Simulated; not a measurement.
# SnBi3: candidate structures, part 2 of 2

2 trial structures of SnBi3 are relaxed, then compared.

DFT PBE, scalar-relativistic, plane waves, PAW. Earlier steps stand in the parts before.

## (8) Full relaxation (candidate B)

Input file input.yaml:

```yaml
crystal:
  lattice:
    - [7.1020237199, 0.0, 0.0]
    - [-3.5510118599, 6.1505329597, 0.0]
    - [0.0, 0.0, 5.7004698229]
  atoms:
    - { symbol: Sn, position: [0.3333333333, 0.6666666667, 0.25] }
    - { symbol: Sn, position: [0.6666666667, 0.3333333333, 0.75] }
    - { symbol: Bi, position: [0.833, 0.666, 0.25] }
    - { symbol: Bi, position: [0.167, 0.833, 0.75] }
    - { symbol: Bi, position: [0.334, 0.167, 0.25] }
    - { symbol: Bi, position: [0.167, 0.334, 0.75] }
    - { symbol: Bi, position: [0.833, 0.167, 0.25] }
    - { symbol: Bi, position: [0.666, 0.833, 0.75] }
basis:
  ecutwfc: 420
kpoints:
  mp_grid: { grid: [6, 6, 8] }
hamiltonian:
  xc: pbe
scf:
  occupations: { method: gaussian, width: 0.1 }
output:
  forces: true
  stress: true
  eigenvalues: true
relax:
  adjacent_minimum: "off"
  f_tol: 0.01
  max_steps: 80
  cell: { stress_tol: 0.05 }
```

Started as:

```console
$ dft run input.yaml --threads 1 --pin off --max-ram 2560MiB --backend cpu --events-out ev --progress --plain --runs-dir out
```

The log of the run:

```text
Warning: RAYON_NUM_THREADS=1 ignored (pool sized by the plan → 1); use --threads N
Engine: dft, x86_64-unknown-linux-gnu
Pseudopotentials: kind: paw
Pseudopotential: Sn, paw, valence charge 14, recommended cutoff 420 eV (normal), Sn.paw
Pseudopotential: Bi, paw, valence charge 15, recommended cutoff 420 eV (normal), Bi.paw
Functional definition: PBE
  parameter kappa = 0.804
  parameter beta = 0.06672455060314922
  exchange = pbe_x(kappa = kappa, mu = beta*pi^2/3)
  correlation = pbe_c(beta = beta)
Crystal: 8 atoms, lattice volume = 249.004 Å³
Basis set: ecut = 420 eV, 4885 PW (Γ), exchange–correlation on 96×96×80 points (8 copies of the dense FFT grid, shifted against one another)
Bands: 71, of which v1, the nominal top of the filled ones, is band 59 counted from 1 (58 counted from 0)
Symmetry: 24 space group operations
Space group: P63/mmc (ITA 194), of the structure as read, at distance tolerance 6.3e-5 Å
k-points: 35 of 288
Non-local potential: Sn, projectors of the file, l = 0: 2, l = 1: 2, l = 2: 2, l = 3: 2
Non-local potential: Bi, projectors of the file, l = 0: 2, l = 1: 2, l = 2: 2, l = 3: 2
PAW form: soft (Blöchl's): semilocal exchange-correlation on the pseudo side does not see the compensation charge
PAW one-centre angular grid: Sn, 590 points (default); XC on 64 Gauss nodes
PAW one-centre angular grid: Bi, 590 points (default); XC on 64 Gauss nodes
Initial density: superposition of atomic densities (neutral atoms: chi_scale 0, normalization atom), corrected by the library's trained network
Initial wavefunctions: pseudopotential atomic-orbital guess
Functional: x = pbe(κ = 0.804, μ = 0.2195149727645171), c = pbe(β = 0.06672455060314922)
SCF iter   1: F=—  HF=-86426.806195 eV  |F-HF|=—  |Δ(HF+E_count)|=         —  Δρ=1.29e-3  dr2=6.89e-3  ethr=1.77e-3  ⟨swp⟩=7.5  Hψ=10778  notcnv=0  defer=2
preconditioner: auto → Kerker (q_TF=auto, 2.409 Å⁻¹)  [metal: Δε(μ)=0.029 eV  Ē_g=19.198 eV  σ=0.100 eV  W_gap=0.16  n_scr=58 (ndim 8)  ℏωp=25.6 eV  f_vac=0.000  D(μ)=6.08/eV (n_scr^D=44)]
SCF iter   2: F=—  HF=-86426.805840 eV  |F-HF|=—  |Δ(HF+E_count)|=   3.55e-4  Δρ=7.87e-4  dr2=2.53e-3  ethr=5.84e-6  ⟨swp⟩=2.0  Hψ=4950  notcnv=0  defer=4
SCF iter   3: F=—  HF=-86426.806263 eV  |F-HF|=—  |Δ(HF+E_count)|=   4.23e-4  Δρ=1.82e-4  dr2=1.78e-4  ethr=2.15e-6  ⟨swp⟩=2.0  Hψ=2718  notcnv=0  defer=4
SCF iter   4: F=—  HF=-86426.806235 eV  |F-HF|=—  |Δ(HF+E_count)|=   2.77e-5  Δρ=6.15e-5  dr2=1.72e-5  ethr=1.51e-7  ⟨swp⟩=2.1  Hψ=2887  notcnv=0  defer=4
SCF iter   5: F=—  HF=-86426.806314 eV  |F-HF|=—  |Δ(HF+E_count)|=   7.88e-5  Δρ=1.88e-5  dr2=1.16e-6  ethr=1.46e-8  ⟨swp⟩=2.0  Hψ=2947  notcnv=0  defer=4
SCF iter   6: F=—  HF=-86426.806315 eV  |F-HF|=—  |Δ(HF+E_count)|=   2.76e-7  Δρ=5.56e-6  dr2=1.41e-7  ethr=9.80e-10  ⟨swp⟩=2.5  Hψ=3854  notcnv=0  defer=4
SCF iter   7: F=-86426.806315 eV  HF=-86426.806315 eV  |F-HF|=3.97e-9  |Δ(HF+E_count)|=   1.64e-8  Δρ=1.72e-6  dr2=1.46e-8  ethr=8.47e-11  ⟨swp⟩=9.9  Hψ=10788  notcnv=0
SCF 1 converged in 7 iterations: F = -86426.806315 eV  dr2 = 1.46e-8
relax step   1: F+E_penalty+E_count = -86426.80631452 eV  Δ(F+E_penalty+E_count) = +0.000e0 eV  max|allowed force component| = 4.263e-2 eV/Å  Δτ_max = 0.0000 Å  P = -0.333 GPa  Ω = 249.004 Å³  (7 SCF iters, dr2 threshold 1.00e-7 eV, accepted)
Crystal: 8 atoms, lattice volume = 246.624 Å³
Basis set: ecut = 420 eV, 4861 PW (Γ), exchange–correlation on 96×96×80 points (8 copies of the dense FFT grid, shifted against one another)
Initial density: handed on by an earlier stage of this run
Initial wavefunctions: those handed on with the density
iter 1 solved again at ethr=4.99e-7 eV; its pass at ethr=3.10e-3 eV (dr2=5.89e-4 eV) is discarded
SCF iter   1: F=—  HF=-86426.837770 eV  |F-HF|=—  |Δ(HF+E_count)|=         —  Δρ=3.95e-4  dr2=6.49e-4  ethr=4.99e-7  ⟨swp⟩=2.9  Hψ=14740  notcnv=0
preconditioner: auto → Kerker (q_TF=auto, 2.413 Å⁻¹)  [metal: Δε(μ)=0.020 eV  Ē_g=19.214 eV  σ=0.100 eV  W_gap=0.11  n_scr=58 (ndim 8)  ℏωp=25.7 eV  f_vac=0.000  D(μ)=6.31/eV (n_scr^D=44)]
SCF iter   2: F=—  HF=-86426.837740 eV  |F-HF|=—  |Δ(HF+E_count)|=   2.98e-5  Δρ=2.68e-4  dr2=3.13e-4  ethr=4.99e-7  ⟨swp⟩=1.0  Hψ=2485  notcnv=0
SCF iter   3: F=—  HF=-86426.837715 eV  |F-HF|=—  |Δ(HF+E_count)|=   2.50e-5  Δρ=3.98e-5  dr2=1.16e-5  ethr=2.66e-7  ⟨swp⟩=2.0  Hψ=2853  notcnv=0
SCF iter   4: F=—  HF=-86426.837713 eV  |F-HF|=—  |Δ(HF+E_count)|=   2.09e-6  Δρ=1.56e-5  dr2=8.32e-7  ethr=9.81e-9  ⟨swp⟩=2.1  Hψ=3109  notcnv=0
SCF iter   5: F=-86426.837713 eV  HF=-86426.837713 eV  |F-HF|=3.86e-8  |Δ(HF+E_count)|=   1.10e-7  Δρ=4.46e-6  dr2=6.71e-8  ethr=6.78e-10  ⟨swp⟩=7.1  Hψ=9619  notcnv=0
SCF 2 converged in 5 iterations: F = -86426.837713 eV  dr2 = 6.71e-8
relax step   2: F+E_penalty+E_count = -86426.83771283 eV  Δ(F+E_penalty+E_count) = -3.140e-2 eV  max|allowed force component| = 3.397e-2 eV/Å  Δτ_max = 0.0087 Å  P = +0.113 GPa  Ω = 246.624 Å³  energy of the carried Pulay correction = +4.624e-4 eV  (5 SCF iters, dr2 threshold 8.00e-7 eV, accepted)
Crystal: 8 atoms, lattice volume = 249.975 Å³
Basis set: ecut = 420 eV, 4923 PW (Γ), exchange–correlation on 96×96×80 points (8 copies of the dense FFT grid, shifted against one another)
iter 1 solved again at ethr=6.52e-6 eV; its pass at ethr=3.10e-3 eV (dr2=7.69e-3 eV) is discarded
SCF iter   1: F=—  HF=-86426.844048 eV  |F-HF|=—  |Δ(HF+E_count)|=         —  Δρ=1.54e-3  dr2=7.75e-3  ethr=6.52e-6  ⟨swp⟩=2.2  Hψ=15968  notcnv=0
preconditioner: auto → Kerker (q_TF=auto, 2.407 Å⁻¹)  [metal: Δε(μ)=0.018 eV  Ē_g=19.196 eV  σ=0.100 eV  W_gap=0.10  n_scr=70 (ndim 8)  ℏωp=25.5 eV  f_vac=0.000  D(μ)=4.48/eV (n_scr^D=20)]
SCF iter   2: F=—  HF=-86426.843651 eV  |F-HF|=—  |Δ(HF+E_count)|=   3.96e-4  Δρ=1.04e-3  dr2=4.02e-3  ethr=6.52e-6  ⟨swp⟩=1.0  Hψ=2507  notcnv=0
SCF iter   3: F=—  HF=-86426.843148 eV  |F-HF|=—  |Δ(HF+E_count)|=   5.03e-4  Δρ=1.45e-4  dr2=2.01e-4  ethr=3.40e-6  ⟨swp⟩=2.0  Hψ=2909  notcnv=0
SCF iter   4: F=—  HF=-86426.843213 eV  |F-HF|=—  |Δ(HF+E_count)|=   6.51e-5  Δρ=3.57e-5  dr2=6.21e-6  ethr=1.70e-7  ⟨swp⟩=2.0  Hψ=3024  notcnv=0
SCF iter   5: F=—  HF=-86426.843212 eV  |F-HF|=—  |Δ(HF+E_count)|=   6.62e-7  Δρ=1.28e-5  dr2=9.03e-7  ethr=6.78e-10  ⟨swp⟩=8.1  Hψ=11976  notcnv=0
SCF iter   6: F=-86426.843212 eV  HF=-86426.843212 eV  |F-HF|=3.98e-8  |Δ(HF+E_count)|=   5.86e-8  Δρ=5.50e-6  dr2=1.34e-7  ethr=6.78e-10  ⟨swp⟩=4.8  Hψ=7518  notcnv=0
the search or the solves at the SCF's close seem to have found levels that the self-consistency loop had missed (the run counts 1). By its estimate they hold under 1e-12 electrons; where the run keeps them, the occupations were computed again with them
SCF 3 converged in 6 iterations: F = -86426.843212 eV  dr2 = 1.34e-7
relax step   3: F+E_penalty+E_count = -86426.84321230 eV  Δ(F+E_penalty+E_count) = -5.499e-3 eV  max|allowed force component| = 3.543e-2 eV/Å  Δτ_max = 0.0447 Å  P = -0.258 GPa  Ω = 249.975 Å³  energy of the carried Pulay correction = -1.876e-4 eV  (6 SCF iters, dr2 threshold 8.00e-7 eV, accepted)
Crystal: 8 atoms, lattice volume = 247.921 Å³
Basis set: ecut = 420 eV, 4873 PW (Γ), exchange–correlation on 96×96×80 points (8 copies of the dense FFT grid, shifted against one another)
iter 1 solved again at ethr=1.59e-6 eV; its pass at ethr=3.10e-3 eV (dr2=1.87e-3 eV) is discarded
SCF iter   1: F=—  HF=-86426.866379 eV  |F-HF|=—  |Δ(HF+E_count)|=         —  Δρ=8.51e-4  dr2=2.16e-3  ethr=1.59e-6  ⟨swp⟩=3.0  Hψ=14648  notcnv=0
preconditioner: auto → Kerker (q_TF=auto, 2.411 Å⁻¹)  [metal: Δε(μ)=0.030 eV  Ē_g=19.204 eV  σ=0.100 eV  W_gap=0.16  n_scr=70 (ndim 8)  ℏωp=25.6 eV  f_vac=0.000  D(μ)=4.90/eV (n_scr^D=26)]
SCF iter   2: F=—  HF=-86426.866260 eV  |F-HF|=—  |Δ(HF+E_count)|=   1.19e-4  Δρ=5.64e-4  dr2=1.07e-3  ethr=1.59e-6  ⟨swp⟩=1.0  Hψ=2485  notcnv=0
SCF iter   3: F=—  HF=-86426.866146 eV  |F-HF|=—  |Δ(HF+E_count)|=   1.14e-4  Δρ=8.09e-5  dr2=5.44e-5  ethr=9.10e-7  ⟨swp⟩=2.0  Hψ=2891  notcnv=0
SCF iter   4: F=—  HF=-86426.866212 eV  |F-HF|=—  |Δ(HF+E_count)|=   6.52e-5  Δρ=3.19e-5  dr2=5.37e-6  ethr=4.61e-8  ⟨swp⟩=2.0  Hψ=3151  notcnv=0
SCF iter   5: F=-86426.866210 eV  HF=-86426.866211 eV  |F-HF|=4.04e-7  |Δ(HF+E_count)|=   9.58e-7  Δρ=1.13e-5  dr2=6.02e-7  ethr=6.78e-10  ⟨swp⟩=7.8  Hψ=10726  notcnv=0
SCF 4 converged in 5 iterations: F = -86426.866210 eV  dr2 = 6.02e-7
relax step   4: F+E_penalty+E_count = -86426.86621029 eV  Δ(F+E_penalty+E_count) = -2.300e-2 eV  max|allowed force component| = 1.173e-2 eV/Å  Δτ_max = 0.0230 Å  P = -0.113 GPa  Ω = 247.921 Å³  energy of the carried Pulay correction = +2.099e-4 eV  (5 SCF iters, dr2 threshold 8.00e-7 eV, accepted)
Crystal: 8 atoms, lattice volume = 247.540 Å³
iter 1 solved again at ethr=1.90e-7 eV; its pass at ethr=3.10e-3 eV (dr2=2.24e-4 eV) is discarded
SCF iter   1: F=—  HF=-86426.867398 eV  |F-HF|=—  |Δ(HF+E_count)|=         —  Δρ=1.77e-4  dr2=1.01e-4  ethr=1.90e-7  ⟨swp⟩=3.0  Hψ=13763  notcnv=0
preconditioner: auto → Kerker (q_TF=auto, 2.411 Å⁻¹)  [metal: Δε(μ)=0.034 eV  Ē_g=19.213 eV  σ=0.100 eV  W_gap=0.19  n_scr=70 (ndim 8)  ℏωp=25.6 eV  f_vac=0.000  D(μ)=4.70/eV (n_scr^D=26)]
SCF iter   2: F=—  HF=-86426.867460 eV  |F-HF|=—  |Δ(HF+E_count)|=   6.24e-5  Δρ=1.19e-4  dr2=5.34e-5  ethr=8.56e-8  ⟨swp⟩=1.0  Hψ=2485  notcnv=0
SCF iter   3: F=—  HF=-86426.867455 eV  |F-HF|=—  |Δ(HF+E_count)|=   5.47e-6  Δρ=1.76e-5  dr2=2.97e-6  ethr=4.53e-8  ⟨swp⟩=2.0  Hψ=2860  notcnv=0
SCF iter   4: F=—  HF=-86426.867454 eV  |F-HF|=—  |Δ(HF+E_count)|=   5.71e-7  Δρ=6.28e-6  dr2=1.35e-7  ethr=2.52e-9  ⟨swp⟩=2.3  Hψ=3602  notcnv=0
SCF iter   5: F=-86426.867454 eV  HF=-86426.867454 eV  |F-HF|=4.85e-9  |Δ(HF+E_count)|=   2.86e-8  Δρ=2.01e-6  dr2=2.00e-8  ethr=9.05e-11  ⟨swp⟩=6.9  Hψ=9671  notcnv=0
SCF 5 converged in 5 iterations: F = -86426.867454 eV  dr2 = 2.00e-8
relax step   5: F+E_penalty+E_count = -86426.86745421 eV  Δ(F+E_penalty+E_count) = -1.244e-3 eV  max|allowed force component| = 1.431e-3 eV/Å  Δτ_max = 0.0050 Å  P = +0.000 GPa  Ω = 247.540 Å³  energy of the carried Pulay correction = +2.839e-4 eV  (5 SCF iters, dr2 threshold 1.07e-7 eV, accepted)
Initial wavefunctions: pseudopotential atomic-orbital guess (no wavefunctions were taken with the density)
iter 1 solved again at ethr=2.99e-8 eV; its pass at ethr=3.10e-3 eV (dr2=3.53e-5 eV) is discarded
SCF iter   1: F=—  HF=-86426.866069 eV  |F-HF|=—  |Δ(HF+E_count)|=         —  Δρ=2.35e-4  dr2=3.58e-6  ethr=2.99e-8  ⟨swp⟩=4.1  Hψ=18324  notcnv=0
preconditioner: auto → Kerker (q_TF=auto, 2.411 Å⁻¹)  [metal: Δε(μ)=0.034 eV  Ē_g=19.213 eV  σ=0.100 eV  W_gap=0.19  n_scr=70 (ndim 8)  ℏωp=25.6 eV  f_vac=0.000  D(μ)=4.69/eV (n_scr^D=26)]
SCF iter   2: F=—  HF=-86426.866853 eV  |F-HF|=—  |Δ(HF+E_count)|=   7.83e-4  Δρ=1.19e-4  dr2=9.49e-7  ethr=3.03e-9  ⟨swp⟩=1.1  Hψ=2498  notcnv=0
SCF iter   3: F=—  HF=-86426.867073 eV  |F-HF|=—  |Δ(HF+E_count)|=   2.21e-4  Δρ=1.23e-6  dr2=2.98e-9  ethr=8.04e-10  ⟨swp⟩=1.5  Hψ=2564  notcnv=0
SCF iter   4: F=—  HF=-86426.867073 eV  |F-HF|=—  |Δ(HF+E_count)|=   1.50e-9  Δρ=5.76e-7  dr2=1.09e-9  ethr=2.52e-12  ⟨swp⟩=2.9  Hψ=4740  notcnv=0
SCF iter   5: F=—  HF=-86426.867073 eV  |F-HF|=—  |Δ(HF+E_count)|=   1.40e-9  Δρ=1.56e-7  dr2=1.23e-10  ethr=1.00e-12  ⟨swp⟩=2.0  Hψ=2923  notcnv=0
SCF iter   6: F=-86426.867073 eV  HF=-86426.867073 eV  |F-HF|=0.00e0  |Δ(HF+E_count)|=  2.91e-11  Δρ=5.07e-8  dr2=1.01e-11  ethr=1.00e-12  ⟨swp⟩=6.3  Hψ=8854  notcnv=0
SCF 6 converged in 6 iterations: F = -86426.867073 eV  dr2 = 1.01e-11
relax step   6: F+E_penalty+E_count = -86426.86707349 eV  Δ(F+E_penalty+E_count) = +3.807e-4 eV  max|allowed force component| = 1.424e-3 eV/Å  Δτ_max = 0.0000 Å  P = -0.001 GPa  Ω = 247.540 Å³  stress off target by 2.10e-2 GPa  SCF on the basis re-selected at this cell (its energy is not comparable with the rows above)  (6 SCF iters)
basis re-selected at this cell: Δ(F+E_penalty+E_count) = +3.807e-4 eV, ΔP = -0.001 GPa vs the last step (what re-selecting the basis moved, of the pressure what is left beyond the Pulay correction that the steps carried, after the strain that the cell walked since its last selection, with what the two solves' SCF thresholds leave and, on support functions, any second-order correction that the steps lacked; it is no measure of the basis error at this ecutwfc). This SCF's stress stands 2.10e-2 GPa from its target on what of the cell is left free (relax.cell.stress_tol is 5.00e-2 GPa) and its largest allowed force component is 1.42e-3 eV/Å (relax.f_tol is 1.00e-2 eV/Å): within both
SCF converged after 6 iterations
Free energy (F): -86426.867073 eV
Harris-Foulkes:  -86426.867073 eV  (|F-HF|=0.00e0)
Internal energy: -86426.843598 eV  (E = F + TS)
E sigma→0 (E₀):  -86426.855336 eV
Entropy (-TS):   -0.023475 eV (-2.934 meV/atom)
Fermi energy:    11.224471 eV
--- Per-component energies (eV) ---
  E_band       = -698.117901
  E_kinetic    = 2181.317654
  E_local      = -10211.690748  (includes V_loc(G=0)·N_el)
  E_nonlocal   = 3293.563060
  E_hartree    = 3757.385569
  E_xc         = -1673.898950
  E_vxc        = -1058.215084  (∫ρ·V_xc dr)
  E_paw        = -72245.487212  (= ΣΔE_a)
  E_vpaw       = -2417.861321  (= ΣTr[D̂ρ^β])
  E_aug_tail   = -0.002588  (compensation charges beyond the density's cutoff)
  E_ewald      = -11528.030383
  E_smearing   = -0.023475  (= −TS)
  E_closure    = 0.000000  (closes the sum)
  Σ components = -86426.867073   (vs F -86426.867073, Δ=0.00e0)
--- Forces (eV/Å), atoms counted from 1 ---
  atom   1  Sn     0.00000000    -0.00000000    -0.00000000
  atom   2  Sn    -0.00000000     0.00000000     0.00000000
  atom   3  Bi    -0.00000000    -0.00142424    -0.00000000
  atom   4  Bi     0.00123342    -0.00071212     0.00000000
  atom   5  Bi     0.00123342     0.00071212     0.00000000
  atom   6  Bi     0.00000000     0.00142424     0.00000000
  atom   7  Bi    -0.00123342     0.00071212     0.00000000
  atom   8  Bi    -0.00123342    -0.00071212    -0.00000000
  max |Σ_I F_I| component: 1.41e-18 eV/Å
--- Stress (GPa, compression-positive) ---
        0.008962       0.000000      -0.000000
        0.000000       0.008962       0.000000
       -0.000000       0.000000      -0.021023
  P = ⅓ Tr σ = -0.0010 GPa (-0.010 kbar)
--- Band table (eV; the first three rows and the last of 35) ---
  k-point 0: bands = ["-11.8991", "-11.8796", "-11.8796", "-11.8596", "-11.8539", "-11.8472", "-11.8472", "-11.8109", "-11.8109", "-11.8109", "-11.8074", "-11.8008", "-11.8008", "-11.7912", "-11.7853", "-11.7639", "-11.7639", "-11.7628", "-11.7628", "-11.7471", "-11.7471", "-11.7397", "-11.7397", "-11.7270", "-11.7270", "-11.6996", "-11.6961", "-11.6961", "-11.6852", "-11.6762", "-10.3869", "-10.3869", "-10.3842", "-10.3842", "-10.3826", "-10.3785", "-10.3785", "-10.3777", "-10.3777", "-10.3751", "-1.9113", "0.2576", "0.6109", "0.6109", "1.5128", "1.5128", "4.1486", "4.6913", "6.1547", "7.0906", "7.0906", "7.2048", "8.3400", "8.3481", "8.3481", "9.4539", "9.4539", "9.9509", "11.4575", "11.4575", "12.0248", "12.1934", "12.3814", "12.3814", "14.7449", "14.8459", "14.8459", "15.7261", "15.7261", "16.1542", "16.3819"]
  k-point 1: bands = ["-11.8976", "-11.8787", "-11.8787", "-11.8615", "-11.8536", "-11.8492", "-11.8492", "-11.8117", "-11.8117", "-11.8069", "-11.8042", "-11.8016", "-11.8016", "-11.8003", "-11.7795", "-11.7634", "-11.7634", "-11.7630", "-11.7630", "-11.7476", "-11.7476", "-11.7344", "-11.7344", "-11.7310", "-11.7310", "-11.7048", "-11.6942", "-11.6942", "-11.6840", "-11.6764", "-10.3869", "-10.3869", "-10.3844", "-10.3844", "-10.3820", "-10.3784", "-10.3784", "-10.3777", "-10.3777", "-10.3751", "-1.8528", "0.1359", "0.6489", "0.6489", "1.4890", "1.4890", "4.0846", "4.7181", "6.5441", "6.9269", "6.9269", "6.9502", "8.0913", "8.0913", "8.1026", "9.8238", "9.8238", "10.3688", "11.7963", "11.7963", "12.0978", "12.4660", "12.4660", "12.5158", "14.5805", "14.7414", "14.7414", "15.3025", "15.7090", "15.7090", "16.4476"]
  k-point 2: bands = ["-11.8934", "-11.8761", "-11.8761", "-11.8661", "-11.8544", "-11.8544", "-11.8520", "-11.8136", "-11.8129", "-11.8129", "-11.8037", "-11.8037", "-11.7965", "-11.7953", "-11.7756", "-11.7632", "-11.7632", "-11.7621", "-11.7621", "-11.7480", "-11.7480", "-11.7390", "-11.7390", "-11.7229", "-11.7229", "-11.7178", "-11.6921", "-11.6921", "-11.6821", "-11.6770", "-10.3869", "-10.3869", "-10.3851", "-10.3851", "-10.3805", "-10.3783", "-10.3783", "-10.3776", "-10.3776", "-10.3751", "-1.6796", "-0.1848", "0.7577", "0.7577", "1.4133", "1.4133", "4.0554", "4.7547", "6.5230", "6.6731", "6.6731", "7.4739", "7.5671", "7.5671", "7.6002", "10.6840", "10.6840", "11.3100", "12.3133", "12.4321", "12.4321", "12.7833", "12.7833", "13.2436", "13.6880", "14.1636", "14.4092", "14.4092", "15.7556", "15.7556", "16.6486"]
  k-point 34: bands = ["-11.8499", "-11.8499", "-11.8409", "-11.8409", "-11.8241", "-11.8241", "-11.8122", "-11.8122", "-11.8043", "-11.8043", "-11.7982", "-11.7982", "-11.7862", "-11.7862", "-11.7763", "-11.7763", "-11.7688", "-11.7688", "-11.7571", "-11.7571", "-11.7567", "-11.7567", "-11.7528", "-11.7528", "-11.7409", "-11.7409", "-11.7249", "-11.7249", "-11.7104", "-11.7104", "-10.3888", "-10.3888", "-10.3885", "-10.3885", "-10.3799", "-10.3799", "-10.3791", "-10.3791", "-10.3777", "-10.3777", "-0.2467", "-0.2467", "-0.0307", "-0.0307", "0.8364", "0.8364", "3.8580", "3.8580", "7.7829", "7.7829", "8.5994", "8.5994", "9.5290", "9.5290", "9.6413", "9.6413", "10.2448", "10.2448", "11.5172", "11.5172", "11.7833", "11.7833", "12.4143", "12.4143", "12.8298", "12.8298", "12.9485", "12.9485", "13.2961", "13.2961", "14.1896"]
--- Relaxed structure (5 steps of the walk, 5 accepted, 1 SCFs on fresh bases) ---
  F+E_penalty+E_count = -86426.86707349 eV   max|allowed force component| = 1.424e-3 eV/Å   (the final SCF, on the basis selected at the relaxed cell)
  cell:  # Å, volume = 247.5403 Å³
    - [6.954432288020164, -2.8267572056350678e-11, 0.0]
    - [-3.4772161439856015, 6.022715030338334, 0.0]
    - [0.0, 0.0, 5.910060860476597]
  atoms:
    - { symbol: Sn, position: [0.33333333333333337, 0.6666666666666669, 0.25000000000000006] }
    - { symbol: Sn, position: [0.6666666666666667, 0.3333333333333333, 0.7500000000000001] }
    - { symbol: Bi, position: [0.8301254114171801, 0.6602508228343603, 0.25000000000000006] }
    - { symbol: Bi, position: [0.1698745885828199, 0.8301254114171801, 0.7500000000000001] }
    - { symbol: Bi, position: [0.33974917716563974, 0.16987458858281984, 0.25000000000000006] }
    - { symbol: Bi, position: [0.16987458858281984, 0.3397491771656397, 0.7500000000000001] }
    - { symbol: Bi, position: [0.8301254114171801, 0.1698745885828199, 0.25000000000000006] }
    - { symbol: Bi, position: [0.6602508228343603, 0.8301254114171801, 0.7500000000000001] }
```

Wall time 2.3 min (1 thread of Intel Xeon 6975P-C (Granite Rapids), shared host); peak memory 0.8 GiB.

The steps of the relaxation:

| step | energy from step 1 (eV/cell) | largest force component (eV/Å) | pressure (GPa) | volume (Å³) |
| --- | --- | --- | --- | --- |
| 1 | 0.0000 | 0.0426 | -0.33 | 249.00 |
| 2 | -0.0314 | 0.0340 | 0.11 | 246.62 |
| 3 | -0.0369 | 0.0354 | -0.26 | 249.98 |
| 4 | -0.0599 | 0.0117 | -0.11 | 247.92 |
| 5 | -0.0611 | 0.0014 | 0.00 | 247.54 |
| 6 | -0.0608 | 0.0014 | 0.00 | 247.54 |

Step 1 is the start. Step 6 repeats the geometry before it on a plane-wave basis chosen anew for that cell, so its energy need not be comparable with the rows above.

|  | before | after | change |
| --- | --- | --- | --- |
| a (Å) | 7.102 | 6.954 | -2.1 % |
| b (Å) | 7.102 | 6.954 | -2.1 % |
| c (Å) | 5.700 | 5.910 | +3.7 % |
| volume (Å³/atom) | 31.13 | 30.94 | -0.6 % |
| shortest distance (Å) | 3.509 | 3.410 | -2.8 % |
| space group (0.01 Å) | P6_3/mmc | P6_3/mmc | same |

The run keeps the 24 symmetry operations of the start, so it could not have lowered the symmetry.

## (9) Results

This closing draws on all 2 parts.

Formation energies count from the elements, computed with the same settings in runs not shown here.

| candidate | start | space group at the end | atoms | volume (Å³/atom) | energy above the lowest (meV/atom) | gap on the mesh (eV) | formation energy (eV/atom) |
| --- | --- | --- | --- | --- | --- | --- | --- |
| B | Ni3Sn (D0_19) type (P6_3/mmc, No. 194) | P6_3/mmc | 8 | 30.94 | 0.0 | 0.00 | +0.109 |
| A | A15 type (Pm-3n, No. 223) | Pm-3n | 8 | 31.54 | 111.8 | 0.00 | +0.220 |

In words: The lowest is B, in P6_3/mmc; A follows 112 meV/atom higher. Other structures, not tried here, may lie lower. The lowest formation energy here, +0.11 eV/atom, is positive, so the elements lie lower than the structures tried; another structure of the compound can lie lower. The runs treat Bi without spin-orbit coupling.
